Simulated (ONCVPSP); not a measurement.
# An ONCV potential for promethium, from input to tests

Task: generate the file, and judge it by its errors in other configurations, its logarithmic derivatives, its ghosts and its cutoff.

Program: ONCVPSP 4.0.1.1 (patched build). Reference atom: LDA (Perdew-Wang 92), scalar-relativistic, spherical and spin-unpolarised. All values are calculated.

### 1 The atom and the settings

Typed settings, in words:

```json
{
 "element": "promethium (Pm, Z = 61)",
 "type": "optimised norm-conserving Vanderbilt (ONCV)",
 "frozen core": "[Kr]",
 "valence charge": "25",
 "reference configuration": "4d10 4f5 5s2 5p6 6s1 (charge +1)",
 "partial waves": "5s+6s: rc 2.35 bohr, ncon 4, nbas 7, qcut 6.1 1/bohr, 2 projectors; 5p: rc 2.70 bohr, ncon 4, nbas 8, qcut 4 1/bohr, 2 projectors, debl 1.6 Ha; 4d: rc 0.80 bohr, ncon 4, nbas 9, qcut 20.4 1/bohr, 3 projectors, debl 3.7 Ha; 4f: rc 0.80 bohr, ncon 5, nbas 9, qcut 14.3 1/bohr, 3 projectors, debl 0.6 Ha",
 "local potential": "polynomial inside 0.65 bohr (lpopt 5, dvloc0 3 Ha)",
 "core correction": "Teter function, fcfact 2.75, rcfact 1.2"
}
```

The outer shells as boxes (Hund's rule for the drawing; the calculation is spin-unpolarised):

```
[Kr] core
4d [↑↓][↑↓][↑↓][↑↓][↑↓]
4f [↑ ][↑ ][↑ ][↑ ][↑ ][  ][  ]
5s [↑↓]
5p [↑↓][↑↓][↑↓]
6s [↑ ]
```

The nodes and maxima of the atom's own shells, from an earlier all-electron run, set the scale for the radii.

All-electron outer shells of the reference configuration (LDA (PZ), scalar-relativistic, ld1.x):

```json
{"shell": "4d", "level (eV)": "-128.71", "outermost node (bohr)": "0.29", "outermost maximum (bohr)": "0.60"}
{"shell": "5s", "level (eV)": "-48.13", "outermost node (bohr)": "0.70", "outermost maximum (bohr)": "1.29"}
{"shell": "5p", "level (eV)": "-28.88", "outermost node (bohr)": "0.75", "outermost maximum (bohr)": "1.46"}
{"shell": "6s", "level (eV)": "-8.57", "outermost node (bohr)": "1.72", "outermost maximum (bohr)": "3.45"}
{"shell": "4f", "level (eV)": "-8.42", "outermost node (bohr)": "–", "outermost maximum (bohr)": "0.64"}
{"shell": "5d", "level (eV)": "-7.50", "outermost node (bohr)": "0.86", "outermost maximum (bohr)": "2.15"}
{"shell": "6p", "level (eV)": "-5.42", "outermost node (bohr)": "2.06", "outermost maximum (bohr)": "4.38"}
```

### 2 Generation

Pm.dat

```
# ATOM AND REFERENCE CONFIGURATION
# atsym  z   nc   nv     iexc    psfile
  Pm 61.00    8    5  -001012      upf
#
#   n    l    f
    1    0    2.00
    2    0    2.00
    2    1    6.00
    3    0    2.00
    3    1    6.00
    3    2   10.00
    4    0    2.00
    4    1    6.00
    4    2   10.00
    4    3    5.00
    5    0    2.00
    5    1    6.00
    6    0    1.00
#
# PSEUDOPOTENTIAL AND OPTIMIZATION
# lmax
    3
#
#   l,   rc,      ep,       ncon, nbas, qcut
    0    2.35    0.00    4    7    6.10
    1    2.70    0.00    4    8    4.00
    2    0.80    0.00    4    9   20.40
    3    0.80    0.00    5    9   14.30
#
# LOCAL POTENTIAL
# lloc, lpopt,  rc(5),   dvloc0
    4    5    0.65    3.00
#
# VANDERBILT-KLEINMAN-BYLANDER PROJECTORs
# l, nproj, debl
    0    2    3.70
    1    2    1.60
    2    3    3.70
    3    3    0.60
#
# MODEL CORE CHARGE
# icmod, fcfact, rcfact
    3    2.75    1.20
#
# LOG DERIVATIVE ANALYSIS
# epsh1, epsh2, depsh
   -6.00    5.00    0.04
#
# OUTPUT GRID
# rlmax, drl
    6.00    0.01
#
# TEST CONFIGURATIONS
# ncnf
    4
# nvcnf
#   n    l    f
    5
    4    2   10.00
    4    3    5.00
    5    0    2.00
    5    1    6.00
    6    0    2.00
#
    5
    4    2   10.00
    4    3    5.00
    5    0    2.00
    5    1    6.00
    6    0    0.00
#
    5
    4    2   10.00
    4    3    4.00
    5    0    2.00
    5    1    6.00
    6    0    0.00
#
    6
    4    2   10.00
    4    3    4.00
    5    0    2.00
    5    1    6.00
    6    0    2.00
    5    2    1.00
#
```

The run is started by

```
oncvpsp.x < Pm.dat > Pm.out
```

The output, Pm.out (without the consistency checks and plot data):

```text
ONCVPSP  (Optimized Norm-Conservinng Vanderbilt PSeudopotential)
scalar-relativistic version 4.0.1.1, modified

#   n    l    f        energy (Ha)
    1    0    2.00    -1.6532158E+03
    2    0    2.00    -2.6901774E+02
    2    1    6.00    -2.4037391E+02
    3    0    2.00    -5.8817351E+01
    3    1    6.00    -4.9823064E+01
    3    2   10.00    -3.7466350E+01
    4    0    2.00    -1.1855168E+01
    4    1    6.00    -8.9017949E+00
    4    2   10.00    -4.7300870E+00
    4    3    5.00    -3.0962698E-01
    5    0    2.00    -1.7690282E+00
    5    1    6.00    -1.0612986E+00
    6    0    1.00    -3.1475461E-01

Reference configufation results
  iterations    28
  all-electron total energy (Ha)   -1.00132933D+04

Begin loop to  construct optimized pseudo wave functions
and semi-local pseudopoentials for all angular momenta

Calculating optimized projector #   1

 for l=   0

    Fraction of norm inside rc  0.954932
    Optimizing pswf for qcut=   6.10 a_B^-1,  ecut=  18.61 Ha
    Residual kinetic energy error=  1.17D-07 Ha

    Energy error per electron        Cutoff
         Ha          eV             Ha
         0.01000     0.27211        7.99
         0.00100     0.02721       10.90
         0.00010     0.00272       13.23
         0.00001     0.00027       15.21

Calculating optimized projector #   2

 for l=   0

    Fraction of norm inside rc  0.083518
    Optimizing pswf for qcut=   6.10 a_B^-1,  ecut=  18.61 Ha
    Residual kinetic energy error=  1.21D-07 Ha

    Energy error per electron        Cutoff
         Ha          eV             Ha
         0.01000     0.27211        6.28
         0.00100     0.02721       10.23
         0.00010     0.00272       13.03
         0.00001     0.00027       15.31

   Wellstate for l =  1  n =  7
     eigenvalue =   0.5387
     asymptotic potential =   1.0387
     half-point radius =  5.6024

Calculating optimized projector #   1

 for l=   1

    Fraction of norm inside rc  0.937812
    Optimizing pswf for qcut=   4.00 a_B^-1,  ecut=   8.00 Ha
    Residual kinetic energy error=  1.38D-05 Ha

    Energy error per electron        Cutoff
         Ha          eV             Ha
         0.01000     0.27211        4.56
         0.00100     0.02721        5.98
         0.00010     0.00272        7.05
         0.00001     0.00027        8.76

Calculating optimized projector #   2

 for l=   1

    Fraction of norm inside rc  0.155569
    Optimizing pswf for qcut=   4.00 a_B^-1,  ecut=   8.00 Ha
    Residual kinetic energy error=  2.28D-05 Ha

    Energy error per electron        Cutoff
         Ha          eV             Ha
         0.01000     0.27211        4.29
         0.00100     0.02721        5.68
         0.00010     0.00272        7.06
         0.00001     0.00027       17.71

WARNING wellstate: negative energy specified for n= 5 l=  2
WARNING scattering state with energy  0.25000000
WARNING will be used for the first projector

   Wellstate for l =  2  n =  6
     eigenvalue =   0.2500
     asymptotic potential =   0.7500
     half-point radius =  5.9631

   Wellstate for l =  2  n =  7
     eigenvalue =   3.9500
     asymptotic potential =   4.4500
     half-point radius =  2.6936

Calculating optimized projector #   1

 for l=   2

    Fraction of norm inside rc  0.704217
    Optimizing pswf for qcut=  20.41 a_B^-1,  ecut= 208.34 Ha
    Residual kinetic energy error=  1.57D-08 Ha

    Energy error per electron        Cutoff
         Ha          eV             Ha
         0.01000     0.27211       79.65
         0.00100     0.02721       98.69
         0.00010     0.00272      115.24
         0.00001     0.00027      129.60

Calculating optimized projector #   2

 for l=   2

    Fraction of norm inside rc  0.013832
    Optimizing pswf for qcut=  20.41 a_B^-1,  ecut= 208.34 Ha
    Residual kinetic energy error=  1.26D-08 Ha

    Energy error per electron        Cutoff
         Ha          eV             Ha
         0.01000     0.27211       53.02
         0.00100     0.02721       75.86
         0.00010     0.00272       98.49
         0.00001     0.00027      121.15

Calculating optimized projector #   3

 for l=   2

    Fraction of norm inside rc  0.018797
    Optimizing pswf for qcut=  20.41 a_B^-1,  ecut= 208.34 Ha
    Residual kinetic energy error=  7.72D-07 Ha

    Energy error per electron        Cutoff
         Ha          eV             Ha
         0.01000     0.27211       63.15
         0.00100     0.02721       88.07
         0.00010     0.00272      118.96
         0.00001     0.00027      164.74

   Wellstate for l =  3  n =  5
     eigenvalue =   0.2904
     asymptotic potential =   0.7904
     half-point radius =  5.7094

   Wellstate for l =  3  n =  6
     eigenvalue =   0.8904
     asymptotic potential =   1.3904
     half-point radius =  5.4570

Calculating optimized projector #   1

 for l=   3

    Fraction of norm inside rc  0.431241
    Optimizing pswf for qcut=  14.30 a_B^-1,  ecut= 102.31 Ha
    Residual kinetic energy error=  7.86D-02 Ha

    Energy error per electron        Cutoff
         Ha          eV             Ha
         0.01000     0.27211      371.45
         0.00100     0.02721      505.34
         0.00010     0.00272      556.62
         0.00001     0.00027      687.97

Calculating optimized projector #   2

 for l=   3

    Fraction of norm inside rc  0.029822
[... 78 lines left out ...]
   -3.572438D-02

rms 2nd derivative error    4.980691E-03

rmatch, rhocmatch    0.4797   89.6854

Teter function model core charge with specified parameters

d2excps - pseudofunction derivatives with core correction

   -4.084506D-02   -2.800408D-02   -1.114691D-02   -6.741514D-03
   -1.163024D-03
   -2.800430D-02   -2.258386D-02   -1.530873D-02   -1.203263D-02
   -2.605269D-03
   -1.114695D-02   -1.530856D-02   -2.182315D-02   -1.996596D-02
   -2.358822D-03
   -6.741543D-03   -1.203245D-02   -1.996592D-02   -2.039292D-02
   -4.525358D-03
   -1.163040D-03   -2.603626D-03   -2.358437D-03   -4.523152D-03
   -3.572349D-02

rms 2nd derivative error    3.817762E-03

Pseudoatom total energy -288.749908

Diagnostic tests using Vanderbilt-Kleinman-Bylander pseudopotentials
  1 or more projectors used as specified by nproj input data

   l    rcore       rmatch      e in        delta e   norm test  slope test

   0   2.3550366   2.4265406  -1.7690282   0.0000005   1.0001116   1.0001056
   0   2.3550366   2.4265406  -0.3147546   0.0000014   1.0000243   1.0000208

   1   2.7024099   2.7844609  -1.0612986   0.0000000   1.0000783   1.0000786
   1   2.7024099   2.7844609   0.5387014   0.0000086   1.0001068   1.0001068

   2   0.8023450   0.8267059  -4.7300870  -0.0000115   1.0004335   1.0005487
   2   0.8023450   0.8267059   0.2500000   0.0002382   1.0009643   1.0009643
   2   0.8023450   0.8267059   3.9500000   0.0005307   1.0011779   1.0011779

   3   0.8023450   0.8267059  -0.3096270   0.0003045   1.0003350   1.0001000
   3   0.8023450   0.8267059   0.2903730   0.0001582   1.0005674   1.0005674
   3   0.8023450   0.8267059   0.8903730   0.0001268   1.0006093   1.0006093

 Testing for bound ghosts
   n   l    E NL Schr. Eq   E Basis Diag.   E Cutoff

       0                      -26.911624     34.36  WARNING - GHOST(-)
   1   0       -1.769028       -1.768998     34.36
   2   0       -0.314753       -0.300019     34.36

       1                      -10.169869     41.69  WARNING - GHOST(-)
   2   1       -1.061299       -1.061280     41.69

   3   2       -4.730099       -4.729292    861.38

       3                      -41.522931    947.28  WARNING - GHOST(-)
   4   3       -0.309322       -0.240325    947.28

 Testing for highly-localized positive-energy ghosts
       l    <radius>/rc     E Basis Diag.   E Cutoff

       0        0.584005        2.230218     34.36  WARNING - GHOST(+)

       3        0.959071      167.216129    947.28  WARNING - GHOST(+)

Test configuration 0

   n   l     f        eae           eps        diff
   1   0  2.0000-1653.21579964
   2   0  2.0000 -269.01773781
   2   1  6.0000 -240.37391287
   3   0  2.0000  -58.81735074
   3   1  6.0000  -49.82306375
   3   2 10.0000  -37.46634959
   4   0  2.0000  -11.85516815
   4   1  6.0000   -8.90179489
   4   2 10.0000   -4.73008699   -4.73009852   -1.15D-05
   4   3  5.0000   -0.30962698   -0.30932246    3.05D-04
   5   0  2.0000   -1.76902818   -1.76902766    5.20D-07
   5   1  6.0000   -1.06129860   -1.06129856    3.21D-08
   6   0  1.0000   -0.31475461   -0.31475325    1.36D-06

    Total energies and differences
      AE_ref= -1.00132933D+04  AE_tst= -1.00132933D+04  dif=  0.00D+00
      PS_ref= -2.88749908D+02  PS_tst= -2.88749908D+02  dif= -2.84D-12
      PSP excitation error=  2.84D-12

Test configuration 1

   n   l     f        eae           eps        diff
   1   0  2.0000-1652.99123670
   2   0  2.0000 -268.79425961
   2   1  6.0000 -240.15029640
   3   0  2.0000  -58.59526918
   3   1  6.0000  -49.60095225
   3   2 10.0000  -37.24410568
   4   0  2.0000  -11.63253279
   4   1  6.0000   -8.67896143
   4   2 10.0000   -4.50692437   -4.50675771    1.67D-04
   4   3  5.0000   -0.08620789   -0.08574071    4.67D-04
   5   0  2.0000   -1.54315207   -1.54328982   -1.38D-04
   5   1  6.0000   -0.83625648   -0.83633128   -7.48D-05
   6   0  2.0000   -0.13517303   -0.13518301   -9.98D-06

    Total energies and differences
      AE_ref= -1.00132933D+04  AE_tst= -1.00135166D+04  dif= -2.23D-01
      PS_ref= -2.88749908D+02  PS_tst= -2.88973069D+02  dif= -2.23D-01
      PSP excitation error= -1.89D-04

Test configuration 2

   n   l     f        eae           eps        diff
   1   0  2.0000-1653.47768491
   2   0  2.0000 -269.27785717
   2   1  6.0000 -240.63422768
   3   0  2.0000  -59.07536170
   3   1  6.0000  -50.08111662
   3   2 10.0000  -37.72460152
   4   0  2.0000  -12.11387121
   4   1  6.0000   -9.16076463
   4   2 10.0000   -4.98948788   -4.98985511   -3.67D-04
   4   3  5.0000   -0.56881435   -0.56880336    1.10D-05
   5   0  2.0000   -2.03128956   -2.03111955    1.70D-04
   5   1  6.0000   -1.32128328   -1.32118538    9.79D-05

    Total energies and differences
      AE_ref= -1.00132933D+04  AE_tst= -1.00128839D+04  dif=  4.09D-01
      PS_ref= -2.88749908D+02  PS_tst= -2.88340433D+02  dif=  4.09D-01
      PSP excitation error= -1.04D-04

Test configuration 3

   n   l     f        eae           eps        diff
   1   0  2.0000-1654.11781584
   2   0  2.0000 -269.94049620
   2   1  6.0000 -241.29349157
   3   0  2.0000  -59.76841995
   3   1  6.0000  -50.77342948
   3   2 10.0000  -38.41414613
   4   0  2.0000  -12.78698970
   4   1  6.0000   -9.82777486
   4   2 10.0000   -5.64550467   -5.64027754    5.23D-03
   4   3  4.0000   -1.17555254   -1.16880998    6.74D-03
   5   0  2.0000   -2.55472386   -2.55731495   -2.59D-03
   5   1  6.0000   -1.80947113   -1.80995694   -4.86D-04

    Total energies and differences
      AE_ref= -1.00132933D+04  AE_tst= -1.00120199D+04  dif=  1.27D+00
      PS_ref= -2.88749908D+02  PS_tst= -2.87480740D+02  dif=  1.27D+00
      PSP excitation error=  4.17D-03

Test configuration 4

   n   l     f        eae           eps        diff
   1   0  2.0000-1653.21451607
   2   0  2.0000 -269.03733619
   2   1  6.0000 -240.39016312
   3   0  2.0000  -58.87066511
   3   1  6.0000  -49.87560002
   3   2 10.0000  -37.51552973
   4   0  2.0000  -11.89017315
   4   1  6.0000   -8.93075134
   4   2 10.0000   -4.74817717   -4.74313241    5.04D-03
   4   3  4.0000   -0.28281004   -0.27636327    6.45D-03
   5   0  2.0000   -1.66635708   -1.66966459   -3.31D-03
   5   1  6.0000   -0.93463741   -0.93547128   -8.34D-04
   6   0  2.0000   -0.14966961   -0.14983668   -1.67D-04
   5   2  1.0000   -0.10946273   -0.10905985    4.03D-04

    Total energies and differences
      AE_ref= -1.00132933D+04  AE_tst= -1.00134246D+04  dif= -1.31D-01
      PS_ref= -2.88749908D+02  PS_tst= -2.88885669D+02  dif= -1.36D-01
      PSP excitation error=  4.39D-03
```

Wall time 15 s (1 thread of Neoverse-N1, shared host).

The projector energies used in the d channel were -4.730, 0.250, 3.950 Ha; the program set a typed value aside.

All-electron and pseudo partial waves u(r) = r·R(r), from the program's wave files:

```
r (bohr)   4f AE   4f PS    5p AE   5p PS
   0.135  0.1215  0.0191   0.1869  0.0191
   0.270  0.4991  0.2881   0.1066  0.0744
   0.405  0.8123  0.7763  -0.3622  0.1608
   0.540  0.9575  1.0678  -0.4322  0.2696
   0.675  0.9784  0.9860  -0.1912  0.3902
   0.810  0.9333  0.9330   0.1433  0.5116
   0.945  0.8597  0.8594   0.4445  0.6231
   1.080  0.7775  0.7772   0.6664  0.7164
   1.215  0.6964  0.6962   0.8051  0.7853
   1.350  0.6208  0.6207   0.8733  0.8268
   1.485  0.5523  0.5522   0.8881  0.8404
   1.620  0.4912  0.4911   0.8655  0.8284
   1.755  0.4371  0.4371   0.8188  0.7948
   1.890  0.3895  0.3895   0.7579  0.7446
   2.025  0.3476  0.3476   0.6900  0.6839
   2.160  0.3107  0.3108   0.6202  0.6179
   2.295  0.2783  0.2783   0.5518  0.5512
   2.430  0.2497  0.2497   0.4870  0.4869
   2.565  0.2244  0.2244   0.4270  0.4269
   2.700  0.2020  0.2020   0.3722  0.3722
   2.835  0.1821  0.1822   0.3230  0.3230
   2.970  0.1644  0.1645   0.2793  0.2792
   3.105  0.1487  0.1488   0.2406  0.2406
   3.240  0.1346  0.1347   0.2067  0.2067
   3.375  0.1220  0.1221   0.1771  0.1771
   3.510  0.1107  0.1108   0.1515  0.1514
```

Densities times 4π (e/bohr³); a dash where the program caps the true core:

```
r (bohr)  pseudo valence  true core  model core
   0.135           4.383          –       207.1
   0.405           81.53      148.8       47.26
   0.675           51.07      33.07       1.252
   0.945           16.43      4.451     0.00507
   1.215           6.726     0.4401   0.0001697
   1.485           3.552    0.03969   1.038e-05
   1.755            1.93   0.003475           0
   2.025          0.9984  0.0003047           0
   2.295          0.5023  2.688e-05           0
   2.565          0.2583  2.417e-06           0
   2.835          0.1414      2e-07           0
   3.105         0.08411          0           0
   3.375         0.05427          0           0
```

### 3 The configuration tests of the same run


Energies count from the reference configuration 4d10 4f5 5s2 5p6 6s1; the error is all-electron less pseudo.

| valence configuration | charge | ΔE all-electron (eV) | error AE − PS (meV) |
| --- | --- | --- | --- |
| 4d10 4f5 5s2 5p6 6s0 | +2 | 11.140 | -2.8 |
| 4d10 4f4 5s2 5p6 6s0 | +3 | 34.649 | +113 |
| 4d10 4f4 5s2 5p6 5d1 6s2 | 0 | -3.575 | +119 |

### 4 Does it scatter like the atom?

Taken from the files of the generation run. The phase is arctan(r·R′/R) of the radial function R, unwrapped, with energies in Ha. A pole is an energy at which the radial function vanishes at the test radius. The pseudo phase is shifted by a multiple of π to meet the all-electron one at the reference energy. Levels narrower than the energy grid can be missing from the poles. The last column is the largest difference on the grid between −0.5 and +0.5 Ha.

| channel | radius (bohr) | reference (Ha) | poles AE | poles PS | window around the reference with phases within 0.05 rad (Ha) | largest difference near zero (rad) |
| --- | --- | --- | --- | --- | --- | --- |
| s | 2.38 | -0.31 | -1.57, 3.01 | -1.57, 2.09, 3.25 | below 2.0 | 0.004 |
| p | 2.73 | -1.06 | -0.89, 2.40 | -0.89, 2.34 | below 3.3 | 0.001 |
| d | 0.81 | -4.73 | 1.07 | 1.07 | the whole range | 0.000 |
| f | 0.81 | -0.31 | 4.98 | 4.98 | the whole range | 0.000 |

Phases (rad) along the scan:

```
E (Ha)    s AE    s PS   d AE   d PS
 -5.96   1.415   1.415  2.229  2.229
 -5.40   1.403   1.403  2.099  2.099
 -4.84   1.388   1.388  1.998  1.998
 -4.28   1.368   1.368  1.917  1.918
 -3.72   1.339   1.339  1.853  1.853
 -3.16   1.290   1.290  1.799  1.799
 -2.60   1.178   1.178  1.755  1.755
 -2.04   0.144   0.144  1.716  1.716
 -1.48  -1.627  -1.627  1.683  1.683
 -0.92  -1.831  -1.831  1.654  1.654
 -0.36  -2.079  -2.079  1.628  1.628
  0.20  -2.913  -2.915  1.604  1.604
  0.76  -4.137  -4.142  1.582  1.582
  1.32  -4.467  -4.475  1.562  1.562
  1.88  -4.591  -4.618  1.542  1.542
  2.44  -4.661  -7.757  1.524  1.524
  3.00  -4.712  -7.832  1.506  1.506
  3.56  -4.757  -7.879  1.489  1.489
  4.12  -4.808  -7.923  1.471  1.471
  4.68  -4.883  -7.979  1.454  1.454
```

### 5 Plane-wave cutoff and ghosts

Read off the output, the cutoffs (Ha) at which the residual kinetic energy of the hardest occupied pseudo-wave falls to 1 and 0.1 mHa per electron: 505 Ha and 557 Ha.

The program's own ghost test: GHOST(-) flagged for s at -732.3 eV, p at -276.7 eV, f at -1129.9 eV; GHOST(+) flagged for s at 60.7 eV, f at 4550.2 eV.

Cutoff (Ha) at which the first wave of each channel reaches a given error (Ha per electron):

```
  error     s    p      d      f
1.0e-02   8.0  4.6   79.7  371.4
3.2e-03   9.5  5.2   89.3  467.2
1.0e-03  10.9  6.0   98.7  505.3
3.2e-04  12.2  6.5  106.7  532.4
1.0e-04  13.2  7.0  115.2  556.6
3.2e-05  14.2  7.6  122.2  585.2
1.0e-05  15.2  8.8  129.6  688.0
```

### 6 Results

```
                                                quantity                                               value
  cutoffs for 1 and 0.1 mHa per electron, occupied waves                                   505 Ha and 557 Ha
                                            bound ghosts  s at -732.30 eV, p at -276.74 eV, f at -1129.90 eV
                                          GHOST(+) flags                            s at 61 eV, f at 4550 eV
                            largest test error (AE − PS)              +119 meV, for 4d10 4f4 5s2 5p6 5d1 6s2
largest phase difference near zero energy, channels read                                           0.004 rad
 rms error of d²Exc/dn², without and with the model core                                   4.98 and 3.82 mHa
                 projector energies reset by the program                          d: -4.730, 0.250, 3.950 Ha
```

What this shows: It has a bound ghost (s, p, f), a state that the atom doesn't have, and that rules the file out. The worst unpolarised test, 4d10 4f4 5s2 5p6 5d1 6s2, is off by 119 meV on 3.6 eV; by total energies transferability rates as poor. It counts as very hard, with 505 Ha needed at the looser tolerance. At the looser tolerance the 4f wave is the slowest; 4d needs 99 Ha. Near zero energy the phases of the channels with partial waves agree within 0.004 rad. The program also flags highly localised states, GHOST(+) (s, f). All of this concerns the isolated atom, not yet a solid.
